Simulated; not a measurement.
# Sc2GeSe: a trial structure relaxed, part 2 of 2

Where does this trial cell of Sc2GeSe go when cell and atoms are let free?

DFT PBE, scalar-relativistic, plane waves, PAW. The steps go on from the part before.

## 4. Spin check on a coarse mesh

File input.yaml:

```yaml
crystal:
  lattice:
    - [4.6015844809, 0.0, 0.0]
    - [-2.3007922404, 3.9850890581, 0.0]
    - [0.0, 0.0, 5.5876248936]
  atoms:
    - { symbol: Sc, position: [0.3333333333, 0.6666666667, 0.655120527], spin: 1.0 }
    - { symbol: Sc, position: [0.6666666667, 0.3333333333, 0.655120527], spin: 1.0 }
    - { symbol: Ge, position: [0.0, 0.0, 0.87861182] }
    - { symbol: Se, position: [0.0, 0.0, 0.382088356] }
basis:
  ecutwfc: 420
kpoints:
  mp_grid: { grid: [6, 6, 4] }
hamiltonian:
  xc: pbe
scf:
  occupations: { method: gaussian, width: 0.1 }
  lower_state_search: "off"
output:
  forces: true
  stress: true
  eigenvalues: true
  populations: true
magnetization:
  spin_polarized: true
```

Launch:

```sh
$ dft run input.yaml --threads 1 --pin off --max-ram 2560MiB --backend cpu --events-out ev --progress --plain --runs-dir out
```

The log of the run, cut to the lines that bear on the results:

```text
[...]
SCF converged after 24 iterations
Magnetization: 0.5609 μB (26.2805 up, 25.7195 down)
Absolute magnetization: 0.6236 μB (∫|ρ↑−ρ↓|, with the PAW one-centre terms)
Spin contamination: 0.0058 ħ² per cell (⟨S²⟩ above its minimum at these occupations)
Per-site moments (μB) at R_I (Å): [(0.19618390623384502, 1.0958994909801987), (0.19618390623384507, 1.0958994909801987), (-0.018307239192779514, 1.144434582927448), (-0.007803320918296071, 1.144434582927448)]
Free energy (F): -14036.268016 eV
[...]
E sigma→0 (E₀):  -14036.256982 eV
Entropy (-TS):   -0.022067 eV (-5.517 meV/atom)
Fermi energy:    8.467565 eV
[...]
--- Forces (eV/Å), atoms counted from 1 ---
  atom   1  Sc     0.00000000    -0.00000000     0.00323175
  atom   2  Sc    -0.00000000     0.00000000     0.00323175
  atom   3  Ge     0.00000000    -0.00000000    -0.00527324
  atom   4  Se    -0.00000000    -0.00000000    -0.00114532
[...]
--- Stress (GPa, compression-positive) ---
        0.169606      -0.000000      -0.000000
        0.000000       0.169606      -0.000000
       -0.000000      -0.000000       0.038921
  P = ⅓ Tr σ = 0.1260 GPa (1.260 kbar)
--- Band table (eV; the first three rows and the last of 42) ---
[...]
--- Löwdin populations: 4 sites ---
  site symbol       q [e]    m [muB]
     0     Sc     10.5120     0.2901
     1     Sc     10.5120     0.2901
     2     Ge     14.4918    -0.0273
     3     Se     16.3204    -0.0068
  spilling = 0.003150 (of n_electrons = 52.000000)
```

It took 43 s on 1 thread of Arm Neoverse V1, shared host; peak memory 0.41 GiB.

Per atom:

```csv
atom,moment in the atom's sphere (μB),Löwdin electrons
Sc1,0.20,10.51
Sc2,0.20,10.51
Ge3,-0.02,14.49
Se4,-0.01,16.32
```

The Löwdin counts miss 0.16 of the 52 electrons, which the atomic orbitals do not span, so they are no charges.

The same cell is solved with trial moments on Sc. The largest site moment that stays is 0.20 μB and the cell's total 0.56 μB. The workflow keeps spin only above 0.25 μB on a site, so the next run goes without spin, although a moment survived, so a magnetic state may lie a little lower.

## 5. Relaxation on the finer mesh

The end of the coarse run is made exact in the group found at a tolerance of 0.06 Å and reduced to its primitive cell.

File input.yaml:

```yaml
crystal:
  lattice:
    - [4.6015844809, 0.0, 0.0]
    - [-2.3007922404, 3.9850890581, 0.0]
    - [0.0, 0.0, 5.5876248936]
  atoms:
    - { symbol: Sc, position: [0.3333333333, 0.6666666667, 0.655120527] }
    - { symbol: Sc, position: [0.6666666667, 0.3333333333, 0.655120527] }
    - { symbol: Ge, position: [0.0, 0.0, 0.87861182] }
    - { symbol: Se, position: [0.0, 0.0, 0.382088356] }
basis:
  ecutwfc: 420
kpoints:
  mp_grid: { grid: [12, 12, 8] }
hamiltonian:
  xc: pbe
scf:
  occupations: { method: gaussian, width: 0.1 }
output:
  forces: true
  stress: true
  eigenvalues: true
  write_density: true
  write_potential: true
  elf: true
  volumetric_format: npy
relax:
  adjacent_minimum: "off"
  f_tol: 0.01
  max_steps: 80
  cell: { stress_tol: 0.05 }
```

Launch:

```sh
$ dft run input.yaml --threads 1 --pin off --max-ram 2560MiB --backend cpu --events-out ev --progress --plain --runs-dir out
```

The log of the run:

```text
Warning: RAYON_NUM_THREADS=1 ignored (pool sized by the plan → 1); use --threads N
[... 10 set-up lines as earlier in the session ...]
Crystal: 4 atoms, lattice volume = 102.464 Å³
Basis set: ecut = 420 eV, 2017 PW (Γ), exchange–correlation on 64×64×80 points (8 copies of the dense FFT grid, shifted against one another)
Bands: 32, of which v1, the nominal top of the filled ones, is band 26 counted from 1 (25 counted from 0)
[... 1 set-up line as earlier in the session ...]
Space group: P6mm (ITA 183), of the structure as read, at distance tolerance 4.7e-5 Å
k-points: 95 of 1152 (time reversal used)
[... 10 set-up lines as earlier in the session ...]
SCF iter   1: F=—  HF=-14036.239365 eV  |F-HF|=—  |Δ(HF+E_count)|=         —  Δρ=6.51e-3  dr2=5.60e-2  ethr=1.77e-3  ⟨swp⟩=4.3  Hψ=11848  notcnv=0
preconditioner: auto → LDOS  [metal: Δε(μ)=0.015 eV  Ē_g=5.982 eV  σ=0.100 eV  W_gap=0.08  n_scr=22 (ndim 8)  ℏωp=14.7 eV  f_vac=0.133  D(μ)=5.85/eV (n_scr^D=58)  β→1.0]
SCF iter   2: F=—  HF=-14036.228096 eV  |F-HF|=—  |Δ(HF+E_count)|=   1.13e-2  Δρ=2.87e-3  dr2=6.60e-3  ethr=1.08e-4  ⟨swp⟩=2.4  Hψ=5738  notcnv=0  defer=42
SCF iter   3: F=—  HF=-14036.229555 eV  |F-HF|=—  |Δ(HF+E_count)|=   1.46e-3  Δρ=1.20e-3  dr2=1.84e-3  ethr=1.27e-5  ⟨swp⟩=2.0  Hψ=4535  notcnv=0  defer=42
SCF iter   4: F=—  HF=-14036.229947 eV  |F-HF|=—  |Δ(HF+E_count)|=   3.92e-4  Δρ=7.03e-4  dr2=8.00e-4  ethr=3.54e-6  ⟨swp⟩=2.0  Hψ=3732  notcnv=0  defer=42
SCF iter   5: F=—  HF=-14036.229922 eV  |F-HF|=—  |Δ(HF+E_count)|=   2.54e-5  Δρ=2.23e-4  dr2=4.50e-5  ethr=1.54e-6  ⟨swp⟩=2.0  Hψ=3601  notcnv=0  defer=42
SCF iter   6: F=—  HF=-14036.229935 eV  |F-HF|=—  |Δ(HF+E_count)|=   1.31e-5  Δρ=8.42e-5  dr2=3.37e-6  ethr=8.65e-8  ⟨swp⟩=2.0  Hψ=3611  notcnv=0  defer=42
SCF iter   7: F=—  HF=-14036.229942 eV  |F-HF|=—  |Δ(HF+E_count)|=   7.01e-6  Δρ=3.20e-5  dr2=6.19e-7  ethr=6.47e-9  ⟨swp⟩=2.0  Hψ=5344  notcnv=0  defer=42
SCF iter   8: F=-14036.229943 eV  HF=-14036.229943 eV  |F-HF|=8.98e-8  |Δ(HF+E_count)|=   7.17e-7  Δρ=1.24e-5  dr2=8.62e-8  ethr=1.92e-10  ⟨swp⟩=8.7  Hψ=20349  notcnv=0
SCF 1 converged in 8 iterations: F = -14036.229943 eV  dr2 = 8.62e-8
relax step   1: F+E_penalty+E_count = -14036.22994298 eV  Δ(F+E_penalty+E_count) = +0.000e0 eV  max|allowed force component| = 5.180e-2 eV/Å  Δτ_max = 0.0000 Å  P = +0.052 GPa  Ω = 102.464 Å³  (8 SCF iters, dr2 threshold 1.00e-7 eV, accepted)
Crystal: 4 atoms, lattice volume = 102.590 Å³
Basis set: ecut = 420 eV, 2005 PW (Γ), exchange–correlation on 64×64×80 points (8 copies of the dense FFT grid, shifted against one another)
[... 2 set-up lines as earlier in the session ...]
iter 1 solved again at ethr=1.23e-6 eV; its pass at ethr=3.10e-3 eV (dr2=6.40e-4 eV) is discarded
SCF iter   1: F=—  HF=-14036.231541 eV  |F-HF|=—  |Δ(HF+E_count)|=         —  Δρ=6.85e-4  dr2=5.61e-4  ethr=1.23e-6  ⟨swp⟩=2.6  Hψ=15431  notcnv=0
preconditioner: auto → LDOS  [metal: Δε(μ)=0.001 eV  Ē_g=6.017 eV  σ=0.100 eV  W_gap=0.01  n_scr=22 (ndim 8)  ℏωp=14.7 eV  f_vac=0.132  D(μ)=5.97/eV (n_scr^D=58)  β→1.0]
SCF iter   2: F=—  HF=-14036.231447 eV  |F-HF|=—  |Δ(HF+E_count)|=   9.39e-5  Δρ=4.56e-4  dr2=1.83e-4  ethr=1.08e-6  ⟨swp⟩=2.0  Hψ=4915  notcnv=0
SCF iter   3: F=—  HF=-14036.231409 eV  |F-HF|=—  |Δ(HF+E_count)|=   3.80e-5  Δρ=1.19e-4  dr2=1.72e-5  ethr=3.52e-7  ⟨swp⟩=2.0  Hψ=4868  notcnv=0
SCF iter   4: F=—  HF=-14036.231412 eV  |F-HF|=—  |Δ(HF+E_count)|=   2.97e-6  Δρ=5.30e-5  dr2=2.78e-6  ethr=3.31e-8  ⟨swp⟩=2.0  Hψ=4664  notcnv=0
SCF iter   5: F=-14036.231414 eV  HF=-14036.231414 eV  |F-HF|=5.71e-9  |Δ(HF+E_count)|=   2.04e-6  Δρ=2.02e-5  dr2=2.85e-7  ethr=6.75e-10  ⟨swp⟩=7.1  Hψ=20216  notcnv=0
SCF 2 converged in 5 iterations: F = -14036.231414 eV  dr2 = 2.85e-7
relax step   2: F+E_penalty+E_count = -14036.23141370 eV  Δ(F+E_penalty+E_count) = -1.471e-3 eV  max|allowed force component| = 2.174e-2 eV/Å  Δτ_max = 0.0097 Å  P = +0.053 GPa  Ω = 102.590 Å³  energy of the carried Pulay correction = -1.631e-5 eV  (5 SCF iters, dr2 threshold 3.51e-7 eV, accepted)
Crystal: 4 atoms, lattice volume = 102.806 Å³
iter 1 solved again at ethr=1.28e-6 eV; its pass at ethr=3.10e-3 eV (dr2=6.67e-4 eV) is discarded
SCF iter   1: F=—  HF=-14036.231721 eV  |F-HF|=—  |Δ(HF+E_count)|=         —  Δρ=6.03e-4  dr2=6.72e-4  ethr=1.28e-6  ⟨swp⟩=2.5  Hψ=14388  notcnv=0
preconditioner: auto → LDOS  [metal: Δε(μ)=0.008 eV  Ē_g=6.024 eV  σ=0.100 eV  W_gap=0.04  n_scr=22 (ndim 8)  ℏωp=14.6 eV  f_vac=0.133  D(μ)=6.02/eV (n_scr^D=58)  β→1.0]
SCF iter   2: F=—  HF=-14036.231616 eV  |F-HF|=—  |Δ(HF+E_count)|=   1.05e-4  Δρ=4.60e-4  dr2=2.46e-4  ethr=1.28e-6  ⟨swp⟩=2.0  Hψ=5348  notcnv=0
SCF iter   3: F=—  HF=-14036.231549 eV  |F-HF|=—  |Δ(HF+E_count)|=   6.76e-5  Δρ=9.79e-5  dr2=1.73e-5  ethr=4.74e-7  ⟨swp⟩=2.0  Hψ=4821  notcnv=0
SCF iter   4: F=—  HF=-14036.231530 eV  |F-HF|=—  |Δ(HF+E_count)|=   1.82e-5  Δρ=3.95e-5  dr2=2.20e-6  ethr=3.33e-8  ⟨swp⟩=2.0  Hψ=3698  notcnv=0
SCF iter   5: F=—  HF=-14036.231531 eV  |F-HF|=—  |Δ(HF+E_count)|=   6.76e-7  Δρ=1.49e-5  dr2=1.56e-7  ethr=4.22e-9  ⟨swp⟩=2.0  Hψ=5366  notcnv=0
SCF iter   6: F=-14036.231531 eV  HF=-14036.231531 eV  |F-HF|=3.72e-8  |Δ(HF+E_count)|=   9.22e-8  Δρ=6.44e-6  dr2=1.99e-8  ethr=5.68e-11  ⟨swp⟩=8.3  Hψ=19077  notcnv=0
SCF 3 converged in 6 iterations: F = -14036.231531 eV  dr2 = 1.99e-8
  Residual-converged pass: ⟨swp⟩=1.0  Hψ=3420  notcnv=0  max |occ|·‖R‖ = 7.0e-9 eV (tolerance 1.0e-8 eV)  dr2=1.99e-8  dr2_onsite=3.85e-9  max |Δocc| = 4.9e-11
relax step   3: F+E_penalty+E_count = -14036.23153112 eV  Δ(F+E_penalty+E_count) = -1.174e-4 eV  max|allowed force component| = 1.390e-2 eV/Å  Δτ_max = 0.0061 Å  P = -0.039 GPa  Ω = 102.806 Å³  energy of the carried Pulay correction = -4.428e-5 eV  (6 SCF iters, dr2 threshold 2.95e-8 eV, accepted)
Crystal: 4 atoms, lattice volume = 102.765 Å³
iter 1 solved again at ethr=5.01e-8 eV; its pass at ethr=3.10e-3 eV (dr2=2.61e-5 eV) is discarded
SCF iter   1: F=—  HF=-14036.231582 eV  |F-HF|=—  |Δ(HF+E_count)|=         —  Δρ=1.28e-4  dr2=2.68e-5  ethr=5.01e-8  ⟨swp⟩=2.0  Hψ=14449  notcnv=0
preconditioner: auto → LDOS  [metal: Δε(μ)=0.008 eV  Ē_g=6.023 eV  σ=0.100 eV  W_gap=0.05  n_scr=22 (ndim 8)  ℏωp=14.7 eV  f_vac=0.133  D(μ)=5.99/eV (n_scr^D=58)  β→1.0]
SCF iter   2: F=—  HF=-14036.231560 eV  |F-HF|=—  |Δ(HF+E_count)|=   2.21e-5  Δρ=6.81e-5  dr2=4.11e-6  ethr=5.01e-8  ⟨swp⟩=2.0  Hψ=4802  notcnv=0
SCF iter   3: F=—  HF=-14036.231565 eV  |F-HF|=—  |Δ(HF+E_count)|=   4.95e-6  Δρ=2.40e-5  dr2=9.98e-7  ethr=7.90e-9  ⟨swp⟩=2.0  Hψ=4869  notcnv=0
SCF iter   4: F=—  HF=-14036.231565 eV  |F-HF|=—  |Δ(HF+E_count)|=   1.67e-7  Δρ=1.02e-5  dr2=2.24e-7  ethr=1.92e-9  ⟨swp⟩=2.1  Hψ=4759  notcnv=0
SCF iter   5: F=—  HF=-14036.231565 eV  |F-HF|=—  |Δ(HF+E_count)|=   3.38e-8  Δρ=3.43e-6  dr2=2.09e-8  ethr=4.31e-10  ⟨swp⟩=2.0  Hψ=4268  notcnv=0
SCF iter   6: F=-14036.231565 eV  HF=-14036.231565 eV  |F-HF|=8.73e-11  |Δ(HF+E_count)|=   1.16e-9  Δρ=1.32e-6  dr2=1.45e-9  ethr=2.32e-11  ⟨swp⟩=7.1  Hψ=15697  notcnv=0
SCF 4 converged in 6 iterations: F = -14036.231565 eV  dr2 = 1.45e-9
relax step   4: F+E_penalty+E_count = -14036.23156508 eV  Δ(F+E_penalty+E_count) = -3.397e-5 eV  max|allowed force component| = 1.964e-3 eV/Å  Δτ_max = 0.0018 Å  P = +0.003 GPa  Ω = 102.765 Å³  energy of the carried Pulay correction = -3.904e-5 eV  (6 SCF iters, dr2 threshold 1.21e-8 eV, accepted)
Initial wavefunctions: pseudopotential atomic-orbital guess (no wavefunctions were taken with the density)
iter 1 solved again at ethr=3.85e-8 eV; its pass at ethr=3.10e-3 eV (dr2=2.00e-5 eV) is discarded
SCF iter   1: F=—  HF=-14036.230773 eV  |F-HF|=—  |Δ(HF+E_count)|=         —  Δρ=1.72e-4  dr2=8.01e-7  ethr=3.85e-8  ⟨swp⟩=3.9  Hψ=19305  notcnv=0
preconditioner: auto → LDOS  [metal: Δε(μ)=0.008 eV  Ē_g=6.024 eV  σ=0.100 eV  W_gap=0.04  n_scr=22 (ndim 8)  ℏωp=14.7 eV  f_vac=0.133  D(μ)=5.99/eV (n_scr^D=58)  β→1.0]
SCF iter   2: F=—  HF=-14036.231590 eV  |F-HF|=—  |Δ(HF+E_count)|=   8.17e-4  Δρ=7.45e-6  dr2=1.02e-7  ethr=1.54e-9  ⟨swp⟩=2.6  Hψ=3929  notcnv=0
SCF iter   3: F=—  HF=-14036.231590 eV  |F-HF|=—  |Δ(HF+E_count)|=   2.31e-8  Δρ=3.77e-6  dr2=1.61e-8  ethr=1.97e-10  ⟨swp⟩=2.3  Hψ=4826  notcnv=0
SCF iter   4: F=—  HF=-14036.231590 eV  |F-HF|=—  |Δ(HF+E_count)|=   7.92e-9  Δρ=1.29e-6  dr2=4.94e-9  ethr=3.09e-11  ⟨swp⟩=2.0  Hψ=5316  notcnv=0
SCF iter   5: F=—  HF=-14036.231590 eV  |F-HF|=—  |Δ(HF+E_count)|=   1.29e-8  Δρ=8.81e-7  dr2=1.42e-9  ethr=9.50e-12  ⟨swp⟩=2.0  Hψ=4270  notcnv=0
SCF iter   6: F=—  HF=-14036.231590 eV  |F-HF|=—  |Δ(HF+E_count)|=  2.18e-11  Δρ=2.13e-7  dr2=9.05e-11  ethr=2.72e-12  ⟨swp⟩=2.0  Hψ=4287  notcnv=0
SCF iter   7: F=-14036.231590 eV  HF=-14036.231590 eV  |F-HF|=5.46e-12  |Δ(HF+E_count)|=  1.27e-11  Δρ=8.88e-8  dr2=1.30e-11  ethr=1.00e-12  ⟨swp⟩=6.4  Hψ=13136  notcnv=0
SCF 5 converged in 7 iterations: F = -14036.231590 eV  dr2 = 1.30e-11
relax step   5: F+E_penalty+E_count = -14036.23159038 eV  Δ(F+E_penalty+E_count) = -2.530e-5 eV  max|allowed force component| = 1.941e-3 eV/Å  Δτ_max = 0.0000 Å  P = +0.003 GPa  Ω = 102.765 Å³  stress off target by 1.28e-2 GPa  SCF on the basis re-selected at this cell (its energy is not comparable with the rows above)  (7 SCF iters)
basis re-selected at this cell: Δ(F+E_penalty+E_count) = -2.530e-5 eV, ΔP = +0.000 GPa vs the last step (what re-selecting the basis moved, of the pressure what is left beyond the Pulay correction that the steps carried, after the strain that the cell walked since its last selection, with what the two solves' SCF thresholds leave and, on support functions, any second-order correction that the steps lacked; it is no measure of the basis error at this ecutwfc). This SCF's stress stands 1.28e-2 GPa from its target on what of the cell is left free (relax.cell.stress_tol is 5.00e-2 GPa) and its largest allowed force component is 1.94e-3 eV/Å (relax.f_tol is 1.00e-2 eV/Å): within both
SCF converged after 7 iterations
Free energy (F): -14036.231590 eV
Harris-Foulkes:  -14036.231590 eV  (|F-HF|=5.46e-12)
Internal energy: -14036.201619 eV  (E = F + TS)
E sigma→0 (E₀):  -14036.216605 eV
Entropy (-TS):   -0.029971 eV (-7.493 meV/atom)
Fermi energy:    8.490647 eV
--- Per-component energies (eV) ---
  E_band       = -903.030034
  E_kinetic    = 756.338950
  E_local      = -7469.087926  (includes V_loc(G=0)·N_el)
  E_nonlocal   = -6.208144
  E_hartree    = 3283.634736
  E_xc         = -389.290536
  E_vxc        = -422.281661  (∫ρ·V_xc dr)
  E_paw        = -5844.061995  (= ΣΔE_a)
  E_vpaw       = -329.060526  (= ΣTr[D̂ρ^β])
  E_aug_tail   = -0.000268  (compensation charges beyond the density's cutoff)
  E_ewald      = -4367.526437
  E_smearing   = -0.029971  (= −TS)
  E_closure    = 0.000000  (closes the sum)
  Σ components = -14036.231590   (vs F -14036.231590, Δ=0.00e0)
--- Forces (eV/Å), atoms counted from 1 ---
  atom   1  Sc     0.00000000    -0.00000000     0.00031023
  atom   2  Sc    -0.00000000     0.00000000     0.00031023
  atom   3  Ge    -0.00000000    -0.00000000    -0.00194114
  atom   4  Se     0.00000000    -0.00000000     0.00132212
  max |Σ_I F_I| component: 1.44e-6 eV/Å
--- Stress (GPa, compression-positive) ---
       -0.001251      -0.000000       0.000000
       -0.000000      -0.001251      -0.000000
        0.000000      -0.000000       0.012754
  P = ⅓ Tr σ = 0.0034 GPa (0.034 kbar)
--- Band table (eV; the first three rows and the last of 95) ---
  k-point 0: bands = ["-41.3491", "-41.0617", "-40.1598", "-40.1436", "-40.1436", "-40.1003", "-40.1003", "-20.2835", "-20.2835", "-20.1010", "-19.8634", "-19.4962", "-19.4962", "-15.8199", "-15.7667", "-15.7667", "-15.6292", "-15.6292", "-5.5085", "0.5228", "3.0830", "4.6744", "4.6744", "7.8872", "7.8872", "8.5045", "8.6042", "8.6042", "9.4902", "9.4902", "9.6535", "10.9362"]
  k-point 1: bands = ["-41.3491", "-41.0617", "-40.1598", "-40.1436", "-40.1436", "-40.1003", "-40.1003", "-20.2835", "-20.2835", "-20.1011", "-19.8635", "-19.4962", "-19.4962", "-15.8198", "-15.7668", "-15.7668", "-15.6292", "-15.6292", "-5.4920", "0.2635", "3.5167", "4.7010", "4.7010", "7.7880", "7.7880", "8.5746", "8.5866", "8.5866", "9.4969", "9.4969", "9.5744", "10.9638"]
  k-point 2: bands = ["-41.3491", "-41.0617", "-40.1598", "-40.1436", "-40.1436", "-40.1003", "-40.1003", "-20.2835", "-20.2835", "-20.1013", "-19.8635", "-19.4962", "-19.4962", "-15.8194", "-15.7668", "-15.7668", "-15.6292", "-15.6292", "-5.4509", "-0.1992", "4.4983", "4.7693", "4.7693", "7.5610", "7.5610", "8.5460", "8.5460", "8.7487", "9.2776", "9.5118", "9.5118", "11.0330"]
  k-point 94: bands = ["-41.2070", "-41.2070", "-40.1598", "-40.1436", "-40.1436", "-40.1002", "-40.1002", "-20.4093", "-19.9820", "-19.9820", "-19.8939", "-19.8939", "-19.3668", "-15.8192", "-15.7671", "-15.7671", "-15.6302", "-15.6302", "-5.2170", "-0.1991", "4.1652", "4.1652", "6.1310", "6.1310", "6.4388", "7.8473", "8.8222", "8.8222", "9.5176", "10.1210", "10.1210", "10.1826"]
--- Relaxed structure (4 steps of the walk, 4 accepted, 1 SCFs on fresh bases) ---
  F+E_penalty+E_count = -14036.23159038 eV   max|allowed force component| = 1.941e-3 eV/Å   (the final SCF, on the basis selected at the relaxed cell)
  cell:  # Å, volume = 102.7655 Å³
    - [4.619929211692464, -2.8982576825395573e-11, 4.523354511064587e-19]
    - [-2.3099646058211323, 4.000976061025981, -1.09677694699613e-20]
    - [5.492631586719948e-19, 3.017389609528853e-19, 5.559631756705525]
  atoms:
    - { symbol: Sc, position: [0.3333333333333332, 0.6666666666666666, 0.6554483381775907] }
    - { symbol: Sc, position: [0.6666666666666666, 0.33333333333333326, 0.6554483381775907] }
    - { symbol: Ge, position: [2.915868775570438e-19, 2.1120831105744146e-30, 0.8767578994775104] }
    - { symbol: Se, position: [-1.8846979509052473e-19, -1.365165348423511e-30, 0.3832866541673083] }
```

Wall time 3.2 min (1 thread of Arm Neoverse V1, shared host); peak memory 0.54 GiB.

Step by step:

```
step  energy from step 1 (eV/cell)  largest force component (eV/Å)  pressure (GPa)  volume (Å³)
   1                        0.0000                          0.0518            0.05       102.46
   2                       -0.0015                          0.0217            0.05       102.59
   3                       -0.0016                          0.0139           -0.04       102.81
   4                       -0.0016                          0.0020            0.00       102.77
   5                       -0.0016                          0.0019            0.00       102.77
```

Step 1 is the start. Step 5 repeats the geometry before it on a plane-wave basis chosen anew for that cell, so its energy need not be comparable with the rows above.

|  | before | after | change |
| --- | --- | --- | --- |
| a (Å) | 4.602 | 4.620 | +0.4 % |
| b (Å) | 4.602 | 4.620 | +0.4 % |
| c (Å) | 5.588 | 5.560 | -0.5 % |
| volume (Å³/atom) | 25.62 | 25.69 | +0.3 % |
| shortest distance (Å) | 2.657 | 2.667 | +0.4 % |
| space group (0.01 Å) | P6mm | P6mm | same |

Forces and stress were held to the start's 12 operations: a distortion of lower symmetry was not tested.

Density in a lattice plane of the grid's cell (edges 4.62 and 5.56 Å, at 0.000 of the third edge), which holds Ge and Se.

Values in e/Å³, 12 rows by 10 columns:
```
31.76  4.91  0.48  0.18  0.09  0.06  0.09  0.18  0.48  4.91
29.26  4.62  0.51  0.23  0.13  0.10  0.13  0.23  0.51  4.62
 1.04  0.61  0.31  0.21  0.17  0.16  0.17  0.21  0.31  0.61
 0.27  0.25  0.19  0.17  0.18  0.20  0.18  0.17  0.19  0.25
 0.43  0.35  0.22  0.15  0.15  0.17  0.15  0.15  0.22  0.35
 2.20  1.03  0.42  0.18  0.11  0.10  0.11  0.18  0.42  1.03
31.70  6.67  0.68  0.21  0.08  0.06  0.08  0.21  0.68  6.67
23.01  5.18  0.60  0.16  0.05  0.03  0.05  0.16  0.60  5.18
 1.34  0.77  0.29  0.09  0.03  0.02  0.03  0.09  0.29  0.77
 0.37  0.27  0.13  0.05  0.02  0.01  0.02  0.05  0.13  0.27
 0.28  0.22  0.11  0.05  0.02  0.02  0.02  0.05  0.11  0.22
 1.20  0.64  0.24  0.10  0.05  0.03  0.05  0.10  0.24  0.64
```
Columns run along the first of these edges and rows up along the second, over one cell in 10 and 12 even steps from the bottom left corner. Atoms in the plane (fractional): Ge at (0.00, 0.88), Se at (1.00, 0.38).

ELF in the same plane.

Ten even steps from '0' (0.01) to '9' (0.81):
```
01246787532357876421
10146898643468986410
10146898643468986410
01246887432347886421
23446765321235676443
33345543211123455433
33333332111112333333
55544322111112234455
77776542211122456777
88998864221224688998
45899975322235799985
12699986321236899962
23799985311135899973
67999874200024789997
99998752100012578999
99876421000001246789
76543110000000113456
44432110000000112344
44444432100012344444
33446665321235666443
```
Columns run along the first of these edges and rows up along the second, over one cell in 20 and 20 even steps from the bottom left corner. Atoms in the plane (fractional): Ge at (0.00, 0.88), Se at (1.00, 0.38).

Both are smooth fields of the valence electrons: close to the nuclei they are not physical.

Outside the cores ELF peaks at 0.81 in the shell around Se, 0.7 Å from Se; 0.80 beside Se, off the lines to its neighbours, 0.9 Å from Se; 0.75 beside Ge, off the lines to its neighbours, 1.4 Å from Ge.

## 6. Results

This closing draws on all 2 parts. Changes of volume or cell count from the first structure of part 1.

| quantity | value |
| --- | --- |
| symmetry at the end (tolerance 0.05 Å) | space group P6mm (No. 183) |
| conventional cell | a = 4.620 Å, b = 4.620 Å, c = 5.560 Å, α = 90.00°, β = 90.00°, γ = 120.00° |
| volume | 25.69 Å³/atom |
| energy over the elements | -0.13 eV/atom |
| gap on the mesh | none (metal) |

**Reading.** The space group P6mm (No. 183) is kept, and the volume per atom grows by 26.2 % from the first guess. A negative formation energy is needed for stability but isn't enough; other structures and compounds were not set against it here. No finished test with a distortion of lower symmetry is shown, so the end may be a saddle point. Other magnetic orders were not searched.
